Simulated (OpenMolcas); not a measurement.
**HF/6-31G(d) (Cholesky decomposition, spherical functions) run of CaO (Calcium monoxide)**

What is the energy change on altering one bond length of CaO (Calcium monoxide) at HF/6-31G* (Cholesky decomposition, spherical functions)? 

The calculation is run with OpenMolcas 26.06.

## Step 1: Starting point

The species is CaO (2 atoms), typed as a singlet with charge 0. SMILES: `[O]=[Ca]`. Geometry: a GFN2-xTB relaxation, a rough one for these elements and not checked as a minimum.

Bond lengths: O1–Ca2 1.846 Å.

## Step 2: A single-point energy at HF/6-31G(d) (Cholesky decomposition, spherical functions)

job.input reads:

```
* CaO Hartree-Fock

&gateway
  baslib = $CurrDir
  coord
  2
  angstrom
  O        0.000000       0.000000       0.000000
  Ca       0.000000       0.000000       1.845680
  basis = 6-31Gs
  group = NoSym

&seward
  high

&scf
  prorbitals = 1 1
```

The basis set 6-31G* is read from a file made from the Basis Set Exchange's data (not shown).

Started as:

```
$ export MOLCAS_MEM=1860
$ pymolcas job.input > job.log
```

What it wrote:

```text
--- Start Module: gateway ---

                                              &GATEWAY

                       available to each process: 1.9 GB of memory, 1 thread

 Basis Set     1 Label: O.6-31GS
 Basis set is read from library:.
 basistype.tbl is not found

 Basis Set     2 Label: CA.6-31GS
 Basis set is read from library:.
 basistype.tbl is not found

++    Symmetry information:
      ---------------------

                    Character Table for C1

                             E
                    a        1  x, y, xy, Rz, z, xz, Ry, yz, Rx, I
--

++    Basis set information:
      ----------------------

      Basis set label: O.6-31GS.........

      Electronic valence basis set:
      ------------------
      Associated Effective Charge   8.000000 au
      Associated Actual Charge      8.000000 au
      Nuclear Model: Point charge

      Shell  nPrim  nBasis  Cartesian Spherical Contaminant
         s      10       3        X
         p       4       2        X
         d       1       1                 X

      Basis set label: CA.6-31GS.........

      Electronic valence basis set:
      ------------------
      Associated Effective Charge  20.000000 au
      Associated Actual Charge     20.000000 au
      Nuclear Model: Point charge

[... 69 lines left out ...]
      Nuclear repulsion energy =   45.87379919
[... 43 lines left out ...]
++ Convergence information
                                   SCF        iterations: Energy and convergence statistics
[... 19 lines left out ...]
       Convergence after  15 Iterations
[... 3 lines left out ...]
 *                                             SCF/KS-DFT Program, Final results                                             *
 *                                                       Final Results                                                       *
[... 34 lines left out ...]
          Orbital           31
          Energy            0.3524
          Occ. No.          0.0000

--

++    Molecular charges:
      ------------------

      Mulliken charges per centre and basis function type
      ---------------------------------------------------

                O1      CA2
      1s       3.9523  6.0840
      2px      1.6386  4.0879
      2pz      1.6833  4.0265
[... 8 lines of this table left out ...]
      N-E     -0.9212  0.9212

      Total electronic charge=   28.000000

      Total            charge=   -0.000000
--

++    Molecular properties:
      ---------------------

      Charge (e):
                      =   -0.0000
      Dipole Moment (debye):
      Origin of the operator (angstrom)=    0.0000    0.0000    1.3181
                   X=  1.1824E-14               Y= -6.6542E-15               Z=  1.1186E+01           Total=  1.1186E+01
      Quadrupole Moment (debye*angstrom):
      Origin of the operator (angstrom)=    0.0000    0.0000    1.3181
                  XX= -1.8413E+01              XY= -1.5398E-15              XZ= -1.1927E-14              YY= -1.8413E+01
                  YZ=  7.1564E-15              ZZ= -2.6486E+01
      In traceless form (debye*angstrom)
                  XX=  4.0368E+00              XY= -2.3096E-15              XZ= -1.7890E-14              YY=  4.0368E+00
                  YZ=  1.0735E-14              ZZ= -8.0736E+00
--

--- Stop Module: scf /rc=_RC_ALL_IS_WELL_ ---

.##################.
.# Happy landing! #.
.##################.

    Timing: Wall=2.20 User=1.76 System=0.43
```

Run time: 2.4 s. Hardware: 1 thread of Arm Neoverse V2, shared host; peak memory 0.09 GiB.

## Step 3: The distorted shape, same level

job.input reads:

```
* CaO Hartree-Fock

&GATEWAY
 BasLib=$CurrDir
 Coord
 2
 angstrom
 O        0.000000       0.000000      -0.922820
 Ca       0.000000       0.000000       1.845680
 Basis=6-31Gs
 Group=NoSym

&SEWARD
 High

&SCF
 PrOrbitals=1 1
```

The basis set 6-31G* is read from a file made from the Basis Set Exchange's data (not shown).

Started as:

```
$ export MOLCAS_MEM=1860
$ pymolcas job.input > job.log
```

What it wrote:

```text
--- Start Module: gateway ---

                                              &GATEWAY

                       available to each process: 1.9 GB of memory, 1 thread

 Basis Set     1 Label: O.6-31GS
 Basis set is read from library:.
 basistype.tbl is not found

 Basis Set     2 Label: CA.6-31GS
 Basis set is read from library:.
 basistype.tbl is not found

++    Symmetry information:
      ---------------------

                    Character Table for C1

                             E
                    a        1  x, y, xy, Rz, z, xz, Ry, yz, Rx, I
--

++    Basis set information:
      ----------------------

      Basis set label: O.6-31GS.........

      Electronic valence basis set:
      ------------------
      Associated Effective Charge   8.000000 au
      Associated Actual Charge      8.000000 au
      Nuclear Model: Point charge

      Shell  nPrim  nBasis  Cartesian Spherical Contaminant
         s      10       3        X
         p       4       2        X
         d       1       1                 X

      Basis set label: CA.6-31GS.........

      Electronic valence basis set:
      ------------------
      Associated Effective Charge  20.000000 au
      Associated Actual Charge     20.000000 au
      Nuclear Model: Point charge

[... 69 lines left out ...]
      Nuclear repulsion energy =   30.58275372
[... 43 lines left out ...]
++ Convergence information
                                   SCF        iterations: Energy and convergence statistics
[... 20 lines left out ...]
       Convergence after  16 Iterations
[... 3 lines left out ...]
 *                                             SCF/KS-DFT Program, Final results                                             *
 *                                                       Final Results                                                       *
[... 34 lines left out ...]
          Orbital           31        32
          Energy            0.2508    0.3065
          Occ. No.          0.0000    0.0000

--

++    Molecular charges:
      ------------------

      Mulliken charges per centre and basis function type
      ---------------------------------------------------

                O1      CA2
      1s       3.9873  7.4491
      2px      1.9562  4.0142
      2pz      0.5076  4.0297
[... 8 lines of this table left out ...]
      N-E     -0.4079  0.4079

      Total electronic charge=   28.000000

      Total            charge=   -0.000000
--

++    Molecular properties:
      ---------------------

      Charge (e):
                      =   -0.0000
      Dipole Moment (debye):
      Origin of the operator (angstrom)=    0.0000    0.0000    1.0543
                   X= -5.8717E-14               Y=  1.0730E-13               Z=  5.5191E+00           Total=  5.5191E+00
      Quadrupole Moment (debye*angstrom):
      Origin of the operator (angstrom)=    0.0000    0.0000    1.0543
                  XX= -2.5561E+01              XY= -5.5615E-15              XZ=  3.9748E-14              YY= -2.5561E+01
                  YZ= -5.2449E-14              ZZ= -3.1534E+01
      In traceless form (debye*angstrom)
                  XX=  2.9865E+00              XY= -8.3423E-15              XZ=  5.9622E-14              YY=  2.9865E+00
                  YZ= -7.8673E-14              ZZ= -5.9730E+00
--

--- Stop Module: scf /rc=_RC_ALL_IS_WELL_ ---

.##################.
.# Happy landing! #.
.##################.

    Timing: Wall=2.24 User=1.74 System=0.48
```

Wall time 2.4 s (1 thread of Arm Neoverse V2, shared host); peak memory 0.09 GiB.

## Step 4: Summary of results

At HF/6-31G* (Cholesky decomposition, spherical functions):

| quantity | value |
| --- | --- |
| first shape: total energy | -751.49877 Eh |
| first shape: dipole moment | 11.19 D |
| first shape: HOMO energy | -7.47 eV |
| first shape: LUMO energy | -0.60 eV |
| first shape: HOMO–LUMO gap | 6.87 eV |
| distorted shape: total energy | -751.39562 Eh |
| distorted shape: dipole moment | 5.52 D |
| distorted shape: HOMO energy | -5.81 eV |
| distorted shape: LUMO energy | -0.43 eV |
| distorted shape: HOMO–LUMO gap | 5.38 eV |
| energy change with the O1–Ca2 bond stretched from 1.846 to 2.768 Å | 2.807 eV |

In words: With the O1–Ca2 bond stretched from 1.846 to 2.768 Å the energy rises by 2.81 eV (271 kJ/mol). The first shape isn't relaxed at this level, so the change isn't measured from a minimum. A restricted reference can't describe the breaking bond well at this length.
